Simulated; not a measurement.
# W32S63 defect cell: magnetic states, part 2 of 3

The task, for W32S63 defect cell: compare magnetic states; the runs are relaxing the atoms and single point.

DFT PBE, scalar-relativistic, plane waves, PAW. The steps go on from the part before.

## (3) Relaxing the atoms: total moment held at 1 μB, charge -1

It takes the final geometry of step 2: atoms are rattled by 0.02 Å; starting moments are set anew.

The input, input.yaml:

```yaml
crystal:
  lattice:
    - [12.7200000022, 0.0, 0.0]
    - [-6.3600000011, 11.0158431381, 0.0]
    - [0.0, 0.0, 12.5]
  atoms:
    - { symbol: W, position: [0.1639334568, 0.0875075854, 0.7521075964], spin: 0.3333333333333 }
    - { symbol: W, position: [0.1641149511, 0.326032769, 0.7511489005], spin: 0.3333333333333 }
    - { symbol: W, position: [0.9227327463, 0.0876826387, 0.7542158242], spin: 0.3333333333333 }
    - { symbol: S, position: [0.0820919924, 0.1677886534, 0.8821838282] }
    - { symbol: S, position: [0.0841804026, 0.4106770441, 0.6235218515] }
    - { symbol: S, position: [0.0832156317, 0.9220219063, 0.6278579978] }
    - { symbol: S, position: [0.3280554599, 0.1668690905, 0.6238100442] }
    - { symbol: S, position: [0.3271158966, 0.4103707684, 0.6234374033] }
    - { symbol: S, position: [0.8437799677, 0.1675054334, 0.6280805298] }
    - { symbol: S, position: [0.8396547278, 0.9260846467, 0.6231941755] }
    - { symbol: S, position: [0.1659463568, 0.0845069881, 0.375818612] }
    - { symbol: S, position: [0.1617667571, 0.330964684, 0.377082463] }
    - { symbol: S, position: [0.9211413476, 0.0851829041, 0.3752999995] }
    - { symbol: W, position: [0.4141338271, 0.3298780616, 0.751443216] }
    - { symbol: W, position: [0.9159170336, 0.3319388273, 0.750413604] }
    - { symbol: W, position: [0.9190314124, 0.8355301774, 0.7525505485] }
    - { symbol: S, position: [0.0856726401, 0.4182854273, 0.8772490235] }
    - { symbol: S, position: [0.0823619257, 0.9185005439, 0.8760519793] }
    - { symbol: S, position: [0.3305060583, 0.1651034326, 0.8736656395] }
    - { symbol: S, position: [0.3329006883, 0.4176950625, 0.8764739311] }
    - { symbol: S, position: [0.8374471982, 0.1654171019, 0.8760984135] }
    - { symbol: S, position: [0.8323488554, 0.9189760653, 0.8744543753] }
    - { symbol: W, position: [0.0847421291, 0.1654938227, 0.2501841494] }
    - { symbol: S, position: [0.4207188511, 0.3353884374, 0.3762457218] }
    - { symbol: S, position: [0.9188457992, 0.333175304, 0.3771307413] }
    - { symbol: S, position: [0.9159332969, 0.831823157, 0.3765458997] }
    - { symbol: W, position: [0.1677690874, 0.5816591401, 0.7463597526] }
    - { symbol: W, position: [0.1636175879, 0.8299939463, 0.7471451236] }
    - { symbol: W, position: [0.4158306107, 0.0870634062, 0.7472136171] }
    - { symbol: W, position: [0.4140427197, 0.5838659799, 0.747832895] }
    - { symbol: W, position: [0.6679601585, 0.0837288024, 0.7484500492] }
    - { symbol: W, position: [0.6679930013, 0.8360551461, 0.7489504281] }
    - { symbol: S, position: [0.3319057888, 0.6653594108, 0.6207657591] }
    - { symbol: S, position: [0.3339544572, 0.9184976595, 0.6233272843] }
    - { symbol: S, position: [0.582319645, 0.4154968218, 0.6271272602] }
    - { symbol: S, position: [0.5840308208, 0.9172135584, 0.6217388611] }
    - { symbol: S, position: [0.8341833935, 0.4152893481, 0.6278463543] }
    - { symbol: S, position: [0.8334151871, 0.6654764961, 0.6239068432] }
    - { symbol: W, position: [0.081903126, 0.4182080586, 0.2525062492] }
    - { symbol: W, position: [0.0831788701, 0.9178437719, 0.2499701218] }
    - { symbol: W, position: [0.3354843812, 0.1698141831, 0.2497472556] }
    - { symbol: W, position: [0.3319826961, 0.4179141169, 0.2511326571] }
    - { symbol: W, position: [0.835380692, 0.1685324565, 0.2492170625] }
    - { symbol: W, position: [0.8312436577, 0.9186202823, 0.2496523212] }
    - { symbol: S, position: [0.1636538882, 0.5810922333, 0.3776628856] }
    - { symbol: S, position: [0.1671717084, 0.8339652006, 0.3772180406] }
    - { symbol: S, position: [0.4144990683, 0.0813448694, 0.3744926995] }
    - { symbol: S, position: [0.414583607, 0.5826849677, 0.374431102] }
    - { symbol: S, position: [0.6664108979, 0.082514115, 0.375729521] }
    - { symbol: S, position: [0.6690802673, 0.8359595004, 0.3783461638] }
    - { symbol: S, position: [0.3337844656, 0.6671935798, 0.8721219046] }
    - { symbol: S, position: [0.3363876145, 0.9193657213, 0.8719832677] }
    - { symbol: S, position: [0.5839098585, 0.4158985796, 0.8742563644] }
    - { symbol: S, position: [0.5831175669, 0.9158606525, 0.8743674799] }
    - { symbol: S, position: [0.8305241737, 0.4152300478, 0.8743425403] }
    - { symbol: S, position: [0.8321876469, 0.6676471528, 0.8721063016] }
    - { symbol: S, position: [0.0817345222, 0.6638518834, 0.6227627927] }
    - { symbol: S, position: [0.5863324357, 0.1710455042, 0.6247194024] }
    - { symbol: S, position: [0.5861326427, 0.6665953015, 0.6263800822] }
    - { symbol: S, position: [0.166136748, 0.0827970923, 0.1226343904] }
    - { symbol: S, position: [0.1680502449, 0.3354180886, 0.1236718776] }
    - { symbol: S, position: [0.9154912871, 0.0824140517, 0.1241557265] }
    - { symbol: W, position: [0.6643065873, 0.3304520309, 0.7512322244] }
    - { symbol: W, position: [0.6625138664, 0.5818611233, 0.749573987] }
    - { symbol: W, position: [0.9184980232, 0.5831608645, 0.7485694813] }
    - { symbol: S, position: [0.084145196, 0.6666677122, 0.8749662883] }
    - { symbol: S, position: [0.5812040686, 0.1639062894, 0.8728072398] }
    - { symbol: S, position: [0.584117512, 0.6693814314, 0.8761201639] }
    - { symbol: W, position: [0.3313634691, 0.6639929197, 0.2481551134] }
    - { symbol: W, position: [0.3362969167, 0.9159476293, 0.2511028024] }
    - { symbol: W, position: [0.5857175694, 0.4154293812, 0.2500883698] }
    - { symbol: W, position: [0.5814410172, 0.9146896506, 0.2516489083] }
    - { symbol: W, position: [0.8333097081, 0.4132630743, 0.2519719363] }
    - { symbol: W, position: [0.8331314978, 0.667013017, 0.2507162786] }
    - { symbol: S, position: [0.4144171162, 0.3328203086, 0.1232343927] }
    - { symbol: S, position: [0.9216105776, 0.3373536546, 0.1249553165] }
    - { symbol: S, position: [0.9158110286, 0.8353452713, 0.1245158509] }
    - { symbol: S, position: [0.6711971733, 0.3369227967, 0.3785786106] }
    - { symbol: S, position: [0.665138502, 0.5815219135, 0.3748391051] }
    - { symbol: S, position: [0.9156614418, 0.5816571732, 0.37781135] }
    - { symbol: W, position: [0.4176753156, 0.8332659337, 0.7466694313] }
    - { symbol: W, position: [0.085578257, 0.6691600287, 0.2473208451] }
    - { symbol: W, position: [0.5834375525, 0.1661484693, 0.2492177501] }
    - { symbol: W, position: [0.5829275994, 0.6669021719, 0.2533986701] }
    - { symbol: S, position: [0.1663680121, 0.5826033215, 0.1228811787] }
    - { symbol: S, position: [0.167203197, 0.831935562, 0.1246629845] }
    - { symbol: S, position: [0.4178681132, 0.0834263294, 0.1242270108] }
    - { symbol: S, position: [0.4172424571, 0.5850142644, 0.1248128983] }
    - { symbol: S, position: [0.6673818247, 0.0840992749, 0.1243094199] }
    - { symbol: S, position: [0.6668810931, 0.8327989116, 0.1266584656] }
    - { symbol: S, position: [0.4158796405, 0.830197053, 0.3754895341] }
    - { symbol: S, position: [0.6682130424, 0.3329531927, 0.1241793875] }
    - { symbol: S, position: [0.6672416562, 0.5813723694, 0.124959385] }
    - { symbol: S, position: [0.9183616303, 0.5848844383, 0.1232020551] }
    - { symbol: S, position: [0.4160584916, 0.8360522578, 0.1235712694] }
  symmetry: { detect: false }
magnetization:
  spin_polarized: true
  initial_magnetization: 1
  spin_locking: { lock_magnetization: hard }
total_charge: -1
scf:
  occupations: { method: fixed }
output:
  forces: true
  stress: false
  eigenvalues: true
  efg: {}
  charged_corrections: { epsilon: [15, 15, 6.5] }
kpoints:
  mp_grid: { grid: [2, 2, 2], shift: [0.5, 0.5, 0.5] }
hamiltonian:
  xc: pbe
relax:
  f_tol: 0.01
  max_steps: 60
```

Run with:

```sh
dft run input.yaml --threads 8 --pin off --max-ram 18432MiB --backend cpu --events-out ev --progress --plain --runs-dir out
```

The program printed:

```text
Warning: RAYON_NUM_THREADS=8 ignored (pool sized by the plan → 8); use --threads N
W: output.efg is read without spin–orbit coupling, which moves field gradients at and beside such atoms by some per cent and up to a factor of two; PAW files take it under magnetization.noncollinear and magnetization.spin_orbit
Engine: dft, x86_64-unknown-linux-gnu
Pseudopotentials: kind: paw
Pseudopotential: W, paw, valence charge 14, recommended cutoff 420 eV (normal), W.paw
Pseudopotential: S, paw, valence charge 6, recommended cutoff 420 eV (normal), S.paw
Functional definition: PBE
  parameter kappa = 0.804
  parameter beta = 0.06672455060314922
  exchange = pbe_x(kappa = kappa, mu = beta*pi^2/3)
  correlation = pbe_c(beta = beta)
Crystal: 95 atoms, lattice volume = 1751.519 Å³
Basis set: ecut = 420 eV, 34217 PW (Γ), exchange–correlation on 180×180×180 points (8 copies of the dense FFT grid, shifted against one another)
Bands: 509, of which v1, the nominal top of the filled ones, is band 414 counted from 1 (413 counted from 0)
Symmetry: 1 space group operations
k-points: 4 of 8 (time reversal used)
Non-local potential: W, projectors of the file, l = 0: 3, l = 1: 2, l = 2: 2, l = 3: 1
Non-local potential: S, projectors of the file, l = 0: 2, l = 1: 2, l = 2: 2
PAW form: soft (Blöchl's): semilocal exchange-correlation on the pseudo side does not see the compensation charge
PAW one-centre angular grid: W, 590 points (default); XC on 64 Gauss nodes
PAW one-centre angular grid: S, 110 points (default); XC on 64 Gauss nodes
Starting moments: Σ|m| = 1 μB on 3 of 95 sites
Initial wavefunctions: pseudopotential atomic-orbital guess
Functional: x = pbe(κ = 0.804, μ = 0.2195149727645171), c = pbe(β = 0.06672455060314922)
SCF iter   1: F=—  HF=-389219.910577 eV  |F-HF|=—  |Δ(HF+E_count)|=         —  Δρ=2.42e-2 (↑2.42e-2 ↓2.39e-2)  dr2=4.50e1  dr2_m=7.30e-2  M=1.000 μB ∫|m|=1.082 μB  β_m=0.30  ethr=3.10e-3  ⟨swp⟩=5.0  Hψ=14191  notcnv=0  defer=704
preconditioner: auto → Resta (q_TF=auto, 2.408 Å⁻¹)  ε∞=7.0  [insulator: Δε(μ)=0.140 eV  Ē_g=8.663 eV  n_scr=404 (ndim 8)  ℏωp=21.2 eV  f_vac=0.008  ε∞_Penn≈7.0]
spin=Collinear: Resta preconditioning applied to the charge; magnetization (m = ρ↑ − ρ↓) channel mixes plain (no charge-response kernel on spin).
SCF iter   2: F=—  HF=-389211.812799 eV  |F-HF|=—  |Δ(HF+E_count)|=    8.10e0  Δρ=1.56e-2 (↑1.56e-2 ↓1.54e-2)  dr2=1.76e1  dr2_m=3.72e-2  M=1.000 μB ∫|m|=1.093 μB  β_m=0.50  ethr=3.10e-3  ⟨swp⟩=3.0  Hψ=6510  notcnv=0  defer=722
SCF iter   3: F=—  HF=-389207.587080 eV  |F-HF|=—  |Δ(HF+E_count)|=    4.23e0  Δρ=5.49e-3 (↑5.49e-3 ↓5.46e-3)  dr2=2.57e0  dr2_m=6.04e-3  M=1.000 μB ∫|m|=1.134 μB  β_m=0.66  ethr=2.12e-3  ⟨swp⟩=2.2  Hψ=5192  notcnv=0  defer=724
SCF iter   4: F=—  HF=-389207.242691 eV  |F-HF|=—  |Δ(HF+E_count)|=   3.44e-1  Δρ=2.06e-3 (↑2.06e-3 ↓1.81e-3)  dr2=7.27e-1  dr2_m=1.09e-3  M=1.000 μB ∫|m|=1.162 μB  β_m=0.62  ethr=3.11e-4  ⟨swp⟩=3.2  Hψ=5514  notcnv=0  defer=743
SCF iter   5: F=—  HF=-389207.202256 eV  |F-HF|=—  |Δ(HF+E_count)|=   4.04e-2  Δρ=9.84e-4 (↑9.84e-4 ↓8.49e-4)  dr2=1.15e-1  dr2_m=4.21e-4  M=1.000 μB ∫|m|=1.176 μB  β_m=0.74  ethr=8.79e-5  ⟨swp⟩=3.0  Hψ=6697  notcnv=0  defer=748
SCF iter   6: F=—  HF=-389207.225197 eV  |F-HF|=—  |Δ(HF+E_count)|=   2.29e-2  Δρ=5.54e-4 (↑5.54e-4 ↓4.59e-4)  dr2=5.29e-2  dr2_m=2.26e-4  M=1.000 μB ∫|m|=1.183 μB  β_m=0.67  ethr=1.39e-5  ⟨swp⟩=3.0  Hψ=5178  notcnv=0  defer=748
SCF iter   7: F=—  HF=-389207.226706 eV  |F-HF|=—  |Δ(HF+E_count)|=   1.51e-3  Δρ=2.42e-4 (↑2.42e-4 ↓2.00e-4)  dr2=7.17e-3  dr2_m=4.41e-5  M=1.000 μB ∫|m|=1.188 μB  β_m=0.74  ethr=6.39e-6  ⟨swp⟩=3.0  Hψ=4955  notcnv=0  defer=748
SCF iter   8: F=—  HF=-389207.230321 eV  |F-HF|=—  |Δ(HF+E_count)|=   3.62e-3  Δρ=1.36e-4 (↑1.36e-4 ↓1.15e-4)  dr2=3.21e-3  dr2_m=8.61e-6  M=1.000 μB ∫|m|=1.191 μB  β_m=0.62  ethr=8.67e-7  ⟨swp⟩=2.8  Hψ=5361  notcnv=0  defer=748
[... 379 lines left out ...]
    - { symbol: W, position: [0.8335820999419163, 0.16682526691031946, 0.2503281493066974] }
    - { symbol: W, position: [0.833592317208524, 0.9169257223225247, 0.2504012871430675] }
    - { symbol: S, position: [0.16676731055430444, 0.5833124451201529, 0.37585685733392105] }
    - { symbol: S, position: [0.16679927235157638, 0.8335316211582378, 0.3759336004829957] }
    - { symbol: S, position: [0.41676457761598507, 0.08350691875378094, 0.375916988712906] }
    - { symbol: S, position: [0.4167362668642852, 0.5833145720540968, 0.3758864420332303] }
    - { symbol: S, position: [0.6669624961929029, 0.08351269592738388, 0.3759198028118035] }
    - { symbol: S, position: [0.6669525570984016, 0.8335477260362596, 0.37595486831864583] }
    - { symbol: S, position: [0.33296504547790956, 0.6657884293849199, 0.8723044243624302] }
    - { symbol: S, position: [0.33345429065788856, 0.9161670741551675, 0.873010579809883] }
    - { symbol: S, position: [0.5839768432812082, 0.4174142597130326, 0.8748585844779211] }
    - { symbol: S, position: [0.5827773666697825, 0.916130539485658, 0.8730791682841654] }
    - { symbol: S, position: [0.8337583639619495, 0.41737172184528054, 0.8747718186948548] }
    - { symbol: S, position: [0.8342065921317483, 0.668156278748961, 0.8740355611564892] }
    - { symbol: S, position: [0.08299533477817894, 0.6665349947119491, 0.6227920706006329] }
    - { symbol: S, position: [0.5837828353023604, 0.16736704214164766, 0.6232390375753497] }
    - { symbol: S, position: [0.5837371147701489, 0.6665355572887031, 0.6228411785204447] }
    - { symbol: S, position: [0.16691842030785176, 0.08340691833283544, 0.12466422028026537] }
    - { symbol: S, position: [0.16690097091159153, 0.33357945188966504, 0.1245999847467245] }
    - { symbol: S, position: [0.9166863525980923, 0.08339288400781414, 0.12466657564272465] }
    - { symbol: W, position: [0.6668760167586695, 0.33350783464640266, 0.7492245287779966] }
    - { symbol: W, position: [0.6669572360400112, 0.5838483242105399, 0.7488407929203343] }
    - { symbol: W, position: [0.9171034081144278, 0.5838498941403664, 0.7487951198713785] }
    - { symbol: S, position: [0.08433544883049363, 0.6666038116483218, 0.8733325677420011] }
    - { symbol: S, position: [0.5831317483355926, 0.16615629902179432, 0.8738925674964532] }
    - { symbol: S, position: [0.5824235687271193, 0.6665484602548927, 0.8733969573596291] }
    - { symbol: W, position: [0.3334750566428855, 0.6667301941311755, 0.25033618662010027] }
    - { symbol: W, position: [0.3334811687108848, 0.9167788620245015, 0.2503821879532791] }
    - { symbol: W, position: [0.5834860937099994, 0.4168147882518976, 0.2504122837724016] }
    - { symbol: W, position: [0.5835086942741314, 0.9167832591599172, 0.25039573493908873] }
    - { symbol: W, position: [0.8335435809252612, 0.41681759225923576, 0.25039801861744354] }
    - { symbol: W, position: [0.8335611874669919, 0.6669000853786168, 0.2504744372894392] }
    - { symbol: S, position: [0.4169396499931527, 0.33352848634655097, 0.1247657011802207] }
    - { symbol: S, position: [0.9167971235941188, 0.33352146039031616, 0.12475154050794073] }
    - { symbol: S, position: [0.9168452361763955, 0.8334795979333665, 0.12486103632446177] }
    - { symbol: S, position: [0.6668448938721744, 0.3334743582324011, 0.37594354965340065] }
    - { symbol: S, position: [0.6668454731600777, 0.5835019698467798, 0.3759820570759246] }
    - { symbol: S, position: [0.9168836062693113, 0.5835024256015096, 0.3759624059204908] }
    - { symbol: W, position: [0.4165281678447289, 0.8329321107064885, 0.7473350115321052] }
    - { symbol: W, position: [0.08351534424706514, 0.6668196119286812, 0.25037604025901405] }
    - { symbol: W, position: [0.5835040387728927, 0.16678808388726998, 0.2504077586581472] }
    - { symbol: W, position: [0.5835134997334024, 0.6668185730664469, 0.2504117773503076] }
    - { symbol: S, position: [0.16681090044314267, 0.5834634563677444, 0.12474578312089633] }
    - { symbol: S, position: [0.16683781580023901, 0.8334746138421125, 0.12478923125354614] }
    - { symbol: S, position: [0.4168611471164412, 0.08342608967451041, 0.12481382830846835] }
    - { symbol: S, position: [0.41687905293015937, 0.5834684021587542, 0.12476332671311513] }
    - { symbol: S, position: [0.6667732775389131, 0.08341295679630285, 0.12481901674682218] }
    - { symbol: S, position: [0.666838309593199, 0.8334635503454595, 0.12481766798507409] }
    - { symbol: S, position: [0.41679892417412984, 0.8334105894344762, 0.3758965958169077] }
    - { symbol: S, position: [0.6668299999965137, 0.3334684330491221, 0.12484386620351073] }
    - { symbol: S, position: [0.6668873633142776, 0.5835444417451285, 0.12485676109214805] }
    - { symbol: S, position: [0.9168441227115653, 0.583534690731154, 0.12483023151321761] }
    - { symbol: S, position: [0.41682652728404124, 0.8334368707750781, 0.12478119858028949] }
```

Run time: 41 min. Hardware: 8 threads of AMD EPYC 7R43 (Zen 3), shared host; peak memory 10 GiB.

The steps of the relaxation:

| step | energy from step 1 (eV/cell) | largest force component (eV/Å) |
| --- | --- | --- |
| 1 | 0.0000 | 1.2379 |
| 2 | -0.3223 | 0.8985 |
| 3 | -0.8552 | 0.4024 |
| 4 | -0.9028 | 0.0636 |
| 5 | -0.8813 | 0.0953 |
| 6 | -0.9044 | 0.1354 |
| 7 | -0.9071 | 0.0212 |
| 8 | -0.9072 | 0.0100 |

Step 1 is the start. Step 5 was tried and not accepted.

(Continued in part 3 of 3.)
